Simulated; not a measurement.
# PdS: the cost of one run

Program: an electronic-structure code. Level of theory: DFT LDA+U (U = 3 eV, J = 0.7 eV on Pd d, around-mean-field double counting), plane waves, PAW. These are calculated values, not measurements.

### 1 Starting point

The structure is hexagonal, space group P-6m2 (No. 187). Conventional cell: a = 3.609 Å, b = 3.609 Å, c = 3.522 Å, α = 90.00°, β = 90.00°, γ = 120.00°. Pd (site symmetry -6m2) has 6 S at 2.73 Å in its first shell of neighbours. Around S (site symmetry -6m2) lie 6 Pd at 2.73 Å.

Structure file:

```cif
data_structure
_symmetry_space_group_name_H-M 'P-6m2'
_symmetry_Int_Tables_number 187
_cell_length_a 3.6087
_cell_length_b 3.6087
_cell_length_c 3.5219
_cell_angle_alpha 90.000
_cell_angle_beta 90.000
_cell_angle_gamma 120.000
_cell_volume 39.72
loop_
_atom_site_label
_atom_site_type_symbol
_atom_site_symmetry_multiplicity
_atom_site_Wyckoff_symbol
_atom_site_fract_x
_atom_site_fract_y
_atom_site_fract_z
_atom_site_occupancy
Pd1 Pd 1 a 0.00000 0.00000 0.00000 1
S1 S 1 f 0.66667 0.33333 0.50000 1
```

An earlier series on this cell reached its lowest free state from «ferromagnetic start, free, symmetry kept, no search», perhaps among other starts (it ended with site moments under 0.05 μB).

### 2 Total moment locked, 3.60 μB per cell

Contents of input.yaml:

```yaml
crystal:
  lattice:
    - [3.60865777, 0.0, 0.0]
    - [-1.80432888, 3.1251893, 0.0]
    - [0.0, 0.0, 7.04374238]
  atoms:
    - { symbol: Pd, position: [0.0, 0.0, 0.0], spin: 1.8 }
    - { symbol: S, position: [0.6666666667, 0.3333333333, 0.25] }
    - { symbol: Pd, position: [0.0, 0.0, 0.5], spin: 1.8 }
    - { symbol: S, position: [0.6666666667, 0.3333333333, 0.75] }
basis:
  ecutwfc: 420
  ecutrho_ratio: 4
kpoints:
  mp_grid: { grid: [6, 6, 3] }
hamiltonian:
  xc: lda
  hubbard:
    sites:
      - { site: 0, l: d, u: 3.0, j: 0.7, starting_ns: [{ spin: up, occupation_matrix: s0up }, { spin: down, occupation_matrix: s0down }] }
      - { site: 2, l: d, u: 3.0, j: 0.7, starting_ns: [{ spin: up, occupation_matrix: s2up }, { spin: down, occupation_matrix: s2down }] }
    double_counting: amf
    occupation_matrices:
      s0up:
        matrix:
          - [0.97, 0.0, 0.0, 0.0, 0.0]
          - [0.0, 0.97, 0.0, 0.0, 0.0]
          - [0.0, 0.0, 0.97, 0.0, 0.0]
          - [0.0, 0.0, 0.0, 0.97, 0.0]
          - [0.0, 0.0, 0.0, 0.0, 0.97]
      s0down:
        matrix:
          - [0.97, 0.0, 0.0, 0.0, 0.0]
          - [0.0, 0.02, 0.0, 0.0, 0.0]
          - [0.0, 0.0, 0.02, 0.0, 0.0]
          - [0.0, 0.0, 0.0, 0.97, 0.0]
          - [0.0, 0.0, 0.0, 0.0, 0.97]
      s2up:
        matrix:
          - [0.97, 0.0, 0.0, 0.0, 0.0]
          - [0.0, 0.97, 0.0, 0.0, 0.0]
          - [0.0, 0.0, 0.97, 0.0, 0.0]
          - [0.0, 0.0, 0.0, 0.97, 0.0]
          - [0.0, 0.0, 0.0, 0.0, 0.97]
      s2down:
        matrix:
          - [0.97, 0.0, 0.0, 0.0, 0.0]
          - [0.0, 0.02, 0.0, 0.0, 0.0]
          - [0.0, 0.0, 0.02, 0.0, 0.0]
          - [0.0, 0.0, 0.0, 0.97, 0.0]
          - [0.0, 0.0, 0.0, 0.0, 0.97]
    ns_hold: { iters: 8 }
scf:
  occupations: { method: gaussian, width: 0.05 }
  lower_state_search: "off"
  max_iter: 150
output:
  forces: true
  stress: true
  eigenvalues: true
  populations: true
  hubbard: { sites: [{ site: 0, l: d }, { site: 2, l: d }] }
magnetization:
  spin_polarized: true
  initial_magnetization: 3.6
  spin_locking: { lock_magnetization: hard }
```

The typed matrices put 0.97 on the chosen orbitals and 0.02 on the others, and are held for 8 cycles. 

The run is started by

```sh
$ dft run input.yaml --threads 2 --pin off --max-ram 3072MiB --backend cpu --events-out ev --progress --plain --runs-dir out
```

**Question.** How long does this run take on 2 threads of Intel Xeon 6975P-C (Granite Rapids), shared host, and how much memory does it need?

About 3.9 s, with a peak of 0.39 GiB.
